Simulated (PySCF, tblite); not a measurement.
**C₄H₈Br₂O₂Si: geometry, infrared bands and NMR shifts**

What infrared bands and NMR shifts should C₄H₈Br₂O₂Si (`COC/C(Br)=C\O[SiH2]Br`) show?

Computed with tblite 0.8.0 and PySCF 2.14.0, with density-fitted response routines of our own, on a single molecule in the gas phase. Atoms are numbered from 0 throughout.

## Step 1: The starting structure

17 atoms, charge 0, multiplicity 1; geometry from: force field or distance geometry start.

Bonds of the start (Å): C0–O1 1.35, O1–C2 1.37, C2–C3 1.46, C3–Br4 1.89, C3–C5 1.33, C5–O6 1.39, O6–Si7 1.75, Si7–Br8 2.25, C0–H9 1.15, C0–H10 1.12, C0–H11 1.09, C2–H12 1.12, C2–H13 1.13, C5–H14 1.08, Si7–H15 1.47, Si7–H16 1.47.

## Step 2: Optimising the geometry with GFN2-xTB

What the job is given:

```
{"job": {"kind": "relax", "xc": "GFN2-xTB", "basis": "xTB"}, "charge": 0, "multiplicity": 1}
C     -2.963900     0.235800     0.094000
O     -1.902700     0.722900     0.766900
C     -0.649100     0.585700     0.231500
C     -0.192400    -0.775000    -0.054600
Br    -1.044300    -2.010800    -1.211300
C      0.914200    -1.195800     0.561800
O      1.639500    -0.382700     1.432800
Si     2.956700     0.563300     0.779100
Br     4.639300    -0.744400     0.046400
H     -3.888300     0.470500     0.730900
H     -2.959900    -0.886500     0.115700
H     -3.183300     0.658500    -0.884800
H     -0.555000     1.146000    -0.738800
H      0.084800     1.059500     0.940900
H      1.316100    -2.188500     0.408500
H      3.354400     1.508100     1.829800
H      2.426900     1.245600    -0.409200
```

Launch:

```console
OMP_NUM_THREADS=1 python probes_run.py task.json out
```

This one command runs all jobs of the session in turn.

The program printed:

```text
step      E/eV     max force
  0    -835.77088    3.500
  1    -836.12604    1.626
  2    -836.25080    0.785
  3    -836.30980    0.840
  4    -836.35890    0.581
  5    -836.38273    0.410
  6    -836.39919    0.390
  7    -836.41950    0.309
  8    -836.43363    0.324
  9    -836.44649    0.199
 10    -836.45628    0.281
 11    -836.46562    0.309
 12    -836.47473    0.255
 13    -836.48204    0.174
 14    -836.48775    0.191
 15    -836.49439    0.278
 16    -836.50289    0.301
 17    -836.51116    0.335
 18    -836.51737    0.307
 19    -836.52207    0.191
 20    -836.52616    0.196
 21    -836.52998    0.170
 22    -836.53331    0.150
 23    -836.53619    0.140
 24    -836.53914    0.155
 25    -836.54240    0.144
 26    -836.54567    0.176
 27    -836.54874    0.164
 28    -836.55172    0.163
 29    -836.55476    0.181
 30    -836.55786    0.142
 31    -836.56107    0.153
 32    -836.56445    0.141
 33    -836.56791    0.156
 34    -836.57106    0.133
 35    -836.57357    0.091
 36    -836.57561    0.108
 37    -836.57754    0.116
 38    -836.57953    0.130
 39    -836.58162    0.136
 40    -836.58388    0.126
 41    -836.58630    0.126
 42    -836.58846    0.158
 43    -836.58984    0.092
 44    -836.59073    0.077
 45    -836.59146    0.072
 46    -836.59232    0.065
 47    -836.59296    0.056
 48    -836.59359    0.055
 49    -836.59414    0.052
 50    -836.59468    0.067
 51    -836.59517    0.056
 52    -836.59560    0.047
 53    -836.59605    0.056
 54    -836.59666    0.069
 55    -836.59756    0.103
 56    -836.59863    0.095
 57    -836.59950    0.076
 58    -836.60005    0.044
 59    -836.60052    0.056
 60    -836.60103    0.057
 61    -836.60175    0.066
 62    -836.60277    0.075
 63    -836.60393    0.077
 64    -836.60523    0.094
 65    -836.60676    0.089
 66    -836.60852    0.109
 67    -836.61024    0.125
 68    -836.61158    0.118
 69    -836.61273    0.119
 70    -836.61410    0.091
 71    -836.61675    0.123
 72    -836.61883    0.104
 73    -836.62053    0.085
 74    -836.62163    0.095
 75    -836.62246    0.068
 76    -836.62342    0.080
 77    -836.62445    0.069
 78    -836.62530    0.073
 79    -836.62631    0.098
 80    -836.62757    0.099
 81    -836.62930    0.110
 82    -836.63079    0.096
 83    -836.63206    0.087
 84    -836.63298    0.098
 85    -836.63405    0.092
 86    -836.63512    0.085
 87    -836.63665    0.089
 88    -836.63824    0.099
 89    -836.64016    0.105
 90    -836.64120    0.105
 91    -836.64261    0.087
 92    -836.64391    0.087
 93    -836.64544    0.068
 94    -836.64658    0.070
 95    -836.64768    0.072
 96    -836.64855    0.071
 97    -836.64905    0.109
 98    -836.65011    0.065
 99    -836.65103    0.086
100    -836.65169    0.063
101    -836.65215    0.051
102    -836.65260    0.052
103    -836.65328    0.061
104    -836.65423    0.070
105    -836.65472    0.200
106    -836.65618    0.111
107    -836.65770    0.093
108    -836.66138    0.208
109    -836.66564    0.174
110    -836.67016    0.230
111    -836.67589    0.209
112    -836.67350    0.320
113    -836.68100    0.095
114    -836.68223    0.181
115    -836.68496    0.111
116    -836.68820    0.155
117    -836.69099    0.146
118    -836.69409    0.123
119    -836.69675    0.104
120    -836.69915    0.157
121    -836.70179    0.127
122    -836.70382    0.125
123    -836.70609    0.113
124    -836.70769    0.089
125    -836.70929    0.096
126    -836.71018    0.072
127    -836.71060    0.068
128    -836.71105    0.070
129    -836.71158    0.061
130    -836.71194    0.046
131    -836.71221    0.048
132    -836.71247    0.035
133    -836.71266    0.034
134    -836.71282    0.027
135    -836.71295    0.022
136    -836.71304    0.016
137    -836.71312    0.018
138    -836.71320    0.024
139    -836.71329    0.025
140    -836.71339    0.026
141    -836.71350    0.031
142    -836.71363    0.034
143    -836.71380    0.038
144    -836.71403    0.045
145    -836.71430    0.045
146    -836.71458    0.036
147    -836.71482    0.028
148    -836.71498    0.024
149    -836.71506    0.025
150    -836.71517    0.034
151    -836.71528    0.030
152    -836.71544    0.032
153    -836.71554    0.036
154    -836.71570    0.032
155    -836.71586    0.027
156    -836.71601    0.027
157    -836.71616    0.029
158    -836.71634    0.040
159    -836.71659    0.045
160    -836.71692    0.055
161    -836.71733    0.049
162    -836.71778    0.047
163    -836.71823    0.052
164    -836.71866    0.049
165    -836.71893    0.052
166    -836.71919    0.043
167    -836.71938    0.034
168    -836.71970    0.047
169    -836.71995    0.062
170    -836.72032    0.067
171    -836.72072    0.069
172    -836.72116    0.071
173    -836.72171    0.069
174    -836.72227    0.070
175    -836.72327    0.065
176    -836.72419    0.064
177    -836.72511    0.096
178    -836.72639    0.093
179    -836.72752    0.119
180    -836.72894    0.089
181    -836.72991    0.197
182    -836.73242    0.092
183    -836.73549    0.205
184    -836.73813    0.172
185    -836.73922    0.286
186    -836.74239    0.252
187    -836.74712    0.122
188    -836.75006    0.233
189    -836.74844    0.411
190    -836.75780    0.107
191    -836.76146    0.181
192    -836.76508    0.301
193    -836.76842    0.210
194    -836.77147    0.153
195    -836.77351    0.120
196    -836.77422    0.079
197    -836.77471    0.061
198    -836.77506    0.031
199    -836.77526    0.026
200    -836.77535    0.018
201    -836.77540    0.016
202    -836.77546    0.019
203    -836.77551    0.020
204    -836.77557    0.019
205    -836.77564    0.018
206    -836.77572    0.016
207    -836.77577    0.015
208    -836.77581    0.011
209    -836.77583    0.011
210    -836.77585    0.009
```

Relaxation path: (not every step is listed)

```tsv
step	energy from step 0 (eV)	largest force (eV/Å)
0	0.0000	3.4997
1	-0.3552	1.6256
2	-0.4799	0.7849
3	-0.5389	0.8400
4	-0.5880	0.5810
5	-0.6119	0.4100
6	-0.6283	0.3895
7	-0.6486	0.3086
8	-0.6627	0.3242
27	-0.7779	0.1644
46	-0.8214	0.0652
65	-0.8359	0.0890
84	-0.8621	0.0982
103	-0.8824	0.0607
122	-0.9329	0.1251
141	-0.9426	0.0312
160	-0.9460	0.0553
179	-0.9566	0.1189
198	-1.0042	0.0310
205	-1.0048	0.0177
206	-1.0048	0.0160
207	-1.0049	0.0149
208	-1.0049	0.0114
209	-1.0050	0.0108
210	-1.0050	0.0093
```

Close pairs (by a distance rule), those that changed most:

```tsv
bond	before (Å)	after (Å)	change (Å)
O6–Si7	1.749	1.617	-0.131
C0–O1	1.348	1.411	+0.064
C0–H9	1.147	1.088	-0.059
C5–O6	1.395	1.339	-0.056
C2–C3	1.464	1.507	+0.043
Si7–Br8	2.253	2.212	-0.041
O1–C2	1.370	1.408	+0.037
C2–H13	1.125	1.095	-0.030
```

The next job starts from the end point, and lists it.

## Step 3: Vibrational analysis with GFN2-xTB

What the job is given:

```
{"job": {"kind": "ir", "xc": "GFN2-xTB", "basis": "xTB"}, "charge": 0, "multiplicity": 1}
C     -1.934145     0.209813     1.181606
O     -0.990723     0.963928     0.451433
C     -0.874048     0.569648    -0.894685
C     -0.199823    -0.769981    -1.041326
Br    -1.206683    -2.185578    -1.802615
C      1.042123    -1.014885    -0.635687
O      1.828458    -0.055586    -0.130249
Si     2.152031     0.615105     1.305447
Br     3.213546    -0.891830     2.528552
H     -1.973816     0.648322     2.176246
H     -1.639623    -0.842607     1.260211
H     -2.924505     0.267397     0.717273
H     -1.859037     0.550830    -1.380055
H     -0.256403     1.340870    -1.367352
H      1.501825    -1.994018    -0.719532
H      1.002894     0.986769     2.099466
H      3.110932     1.613833     0.890820
```

The program printed:

```text
mode    cm-1     km/mol
  1     -10.9      6.11
  2      26.7      3.99
  3      43.3      0.99
  4      86.5      1.44
  5     104.6     12.08
  6     131.5      4.06
  7     157.6      1.74
  8     201.1      1.53
  9     253.9      4.98
 10     272.1     22.54
 11     300.8      1.70
 12     367.0     11.89
 13     391.3      4.48
 14     424.2     20.96
 15     521.1    135.72
 16     526.2     10.87
 17     633.8     26.57
 18     731.3      5.90
 19     749.2    265.54
 20     764.7    250.43
 21     794.1    279.31
 22     835.0     17.68
 23     943.5     38.44
 24     966.3     21.29
 25    1042.9     22.86
 26    1094.2     73.11
 27    1129.6      4.66
 28    1150.5      3.53
 29    1237.7    323.27
 30    1260.7    140.78
 31    1291.4      3.27
 32    1322.9      4.71
 33    1407.3      1.37
 34    1440.7      5.10
 35    1469.8     11.76
 36    1485.7      8.68
 37    1670.9     58.83
 38    2412.7    201.65
 39    2420.8    138.67
 40    2903.1     43.66
 41    2923.1     41.92
 42    2940.2     26.63
 43    2951.0     14.61
 44    3023.5     26.86
 45    3036.2     14.19
```

Which atoms move in the most intense modes:

```tsv
cm⁻¹	km/mol	atoms
521	135.7	H16 44 %, H15 34 %, Si7 15 %
749	265.5	H15 52 %, H16 42 %
765	250.4	H16 37 %, H15 33 %, C5 11 %
794	279.3	Si7 27 %, C5 25 %, O6 13 %, H14 12 %
1238	323.3	O6 44 %, C5 23 %
1261	140.8	H13 32 %, H12 23 %, O1 11 %, O6 10 %
2413	201.7	H15 79 %, H16 16 %
2421	138.7	H16 80 %, H15 18 %
```

## Step 4: Nuclear shieldings: PBE0/pcSseg-1

Same as in step 3 but for these lines:

```diff
@@ -1,2 +1,2 @@
-{"job": {"kind": "ir", "xc": "GFN2-xTB", "basis": "xTB"}, "charge": 0, "multiplicity": 1}
+{"job": {"kind": "nmr", "xc": "PBE0", "basis": "pcSseg-1"}, "charge": 0, "multiplicity": 1}
 C     -1.934145     0.209813     1.181606
```

With the program's defaults for keys left out, this is: GIAO PBE0/pcSseg-1 NMR shielding, non-relativistic, gas phase.

The program printed:

```text
coarse grid: 71936 points
cycle   1  E = -5743.7398563936  dE = -1.126e+00  |g| = 1.223e+00  |ddm| = 4.011e+00
cycle   2  E = -5743.5789035255  dE =  1.610e-01  |g| = 1.310e+00  |ddm| = 1.608e+00
cycle   3  E = -5743.8290616813  dE = -2.502e-01  |g| = 4.253e-01  |ddm| = 1.381e+00
cycle   4  E = -5743.8603847807  dE = -3.132e-02  |g| = 1.036e-01  |ddm| = 3.829e-01
cycle   5  E = -5743.8623815057  dE = -1.997e-03  |g| = 4.407e-02  |ddm| = 1.206e-01
cycle   6  E = -5743.8628206186  dE = -4.391e-04  |g| = 6.964e-03  |ddm| = 3.964e-02
cycle   7  E = -5743.8628306441  dE = -1.003e-05  |g| = 2.109e-03  |ddm| = 8.234e-03
cycle   8  E = -5743.8628315670  dE = -9.229e-07  |g| = 4.745e-04  |ddm| = 2.250e-03
final grid: 148304 points
cycle   9  E = -5743.8628743307  dE = -2.895e-08  |g| = 6.062e-04  |ddm| = 2.171e-03
cycle  10  E = -5743.8628742871  dE =  4.356e-08  |g| = 7.740e-04  |ddm| = 1.237e-03
cycle  11  E = -5743.8628743894  dE = -1.023e-07  |g| = 6.492e-05  |ddm| = 6.969e-04
cycle  12  E = -5743.8628743901  dE = -7.112e-10  |g| = 9.569e-06  |ddm| = 5.456e-05
converged SCF energy = -5743.8628743901

GIAO shielding tensors (ppm)
atom      isotropic    diamagn.    paramagn.     s11        s22        s33       span
  0 C      128.501     245.499    -116.998     95.829    109.144    180.531     84.702
  1 O      285.880     398.259    -112.379    226.182    296.998    334.459    108.276
  2 C      109.421     241.220    -131.798     80.783    101.365    146.116     65.333
  3 C       56.666     259.484    -202.817    -38.964     96.139    112.823    151.787
  4 Br    2083.138    3121.919   -1038.781   1616.833   1713.690   2918.890   1302.056
  5 C       35.375     247.577    -212.201    -68.729     76.871     97.984    166.713
  6 O      194.863     398.659    -203.796    112.191    181.905    290.492    178.300
  7 Si     362.541     877.707    -515.166    333.129    355.465    399.030     65.901
  8 Br    2575.391    3124.924    -549.533   2191.870   2707.614   2826.689    634.819
  9 H       28.044      29.184      -1.140     23.995     25.942     34.195     10.200
 10 H       27.971      30.574      -2.603     24.864     27.350     31.699      6.834
 11 H       28.581      28.708      -0.127     25.070     26.135     34.538      9.468
 12 H       27.942      29.817      -1.876     22.026     30.504     31.296      9.270
 13 H       26.558      29.576      -3.018     23.424     25.801     30.449      7.025
 14 H       24.537      29.839      -5.302     19.240     24.011     30.359     11.119
 15 H       25.655      29.895      -4.240     20.124     25.582     31.259     11.135
 16 H       26.100      27.868      -1.769     21.144     24.982     32.172     11.027
```

Run time: 2.1 min. Hardware: 1 thread of Arm Neoverse N1, shared host; peak memory 1.3 GiB.

The references, computed at this level on geometries of the same kind, shield at (ppm): 1H TMS 31.72, 13C TMS 186.9, 29Si TMS 349.2, 17O H2O 336.1, 79Br HBr 2622. Their shielding less the atom's gives the shift. The references are single molecules in the gas phase, so shifts against H2O, NH3, PH3, H3PO4 or CFCl3 are not on the usual liquid scales and can be off by tens of ppm. Atoms listed in one row are averaged.

```tsv
atoms	environment	σ (ppm)	δ (ppm)	δ scaled to CDCl3
C5	alkene carbon bearing oxygen	35.4	151.5	146.0
C3	β carbon of an enol-ether or enamine type C=C	56.7	130.3	110.4
C2	allylic sp3 CH2 bonded to O	109.4	77.5	73.7
C0	methyl carbon bonded to O	128.5	58.4	55.1
H14	hydrogen on an alkene carbon bearing oxygen	24.54	7.18	6.87
H15, H16	hydrogen on a silicon bonded to Br, O	25.88	5.84	–
H12, H13	hydrogen on an allylic sp3 CH2 bonded to O	27.25	4.47	4.32
H9, H10, H11	hydrogen on a methyl carbon bonded to O	28.20	3.52	3.42
O6	oxygen bonded to C, Si	194.9	141.2	–
O1	ether oxygen	285.9	50.2	–
Br4	bromine bonded to C	2083	539	–
Br8	bromine bonded to Si	2575	47	–
Si7	silicon bonded to Br, O, 2 H	362.5	-13.4	–
```

The scaled column applies a straight-line fit of computed shieldings to shifts measured in CDCl3, with any fitted terms for Cl, Br or S neighbours (root-mean-square error 0.16 ppm for H, 1.9 ppm for C).

The run also stored atomic charges by several schemes (e):

```tsv
atoms	Mulliken	IAO	Hirshfeld	ESP fit
C0	-0.03	-0.21	-0.04	-0.30
O1	-0.53	-0.39	-0.13	-0.25
C2	0.20	-0.06	-0.01	-0.01
C3	-0.40	-0.15	-0.03	-0.32
Br4	-0.09	0.00	-0.02	-0.03
C5	0.37	0.06	0.03	0.21
O6	-0.59	-0.58	-0.18	-0.25
Si7	0.91	0.97	0.39	0.27
Br8	-0.39	-0.28	-0.13	-0.16
```

Mayer bond orders: C0–O1 0.92, O1–C2 0.95, C2–C3 0.98, C3–Br4 1.04, C3–C5 1.75, C5–O6 0.93, O6–Si7 0.93, Si7–Br8 0.93.

## Step 5: Summary of results

| quantity | value |
| --- | --- |
| strongest single infrared mode (GFN2-xTB) | 1238 cm⁻¹, 323 km/mol |
| zero-point energy (GFN2-xTB) | 71.3 kcal/mol |
| 13C shifts against TMS (PBE0/pcSseg-1) | 151.5, 130.3, 77.5, 58.4 ppm |
| 1H shifts against TMS (PBE0/pcSseg-1, means over atoms taken as alike) | 7.18, 5.84, 4.47, 3.52 ppm |
| 17O shifts against H2O (PBE0/pcSseg-1) | 141.2, 50.2 ppm |
| 79Br shifts against HBr (PBE0/pcSseg-1) | 539, 47 ppm |
| 29Si shifts against TMS (PBE0/pcSseg-1) | -13.4 ppm |

What this shows: The optimisation took 210 steps and gained 1.005 eV; among the close pairs (by a distance rule), O6–Si7 changed most, from 1.749 to 1.617 Å. The lowest mode is slightly imaginary (11i cm⁻¹), a soft motion within the noise of the Hessian, so the minimum is not strictly shown. The strongest single mode, at 1238 cm⁻¹, is spread over many atoms; the largest shares are those of O6, C5. Unscaled tight-binding wavenumbers are off by several per cent, some by more. Its intensities can rank the bands wrongly. C3 stands next to heavy halogen, whose spin-orbit shielding this run leaves out, so the computed shift lies too far downfield, most of all for carbon beside Br or I. The most deshielded carbon is C5 (alkene carbon bearing oxygen), at 151.5 ppm: an sp2 carbon further deshielded by the attached heteroatom. H14 (hydrogen on an alkene carbon bearing oxygen) lies farthest downfield among hydrogen, at 7.18 ppm; attached to an sp2 carbon and in the plane of the double bond. At PBE0/pcSseg-1: The largest span, 1302 ppm, is at Br4, where the paramagnetic term is -1039 ppm. Spin-orbit coupling is left out, which matters for shieldings and couplings at and beside the heavy atoms.
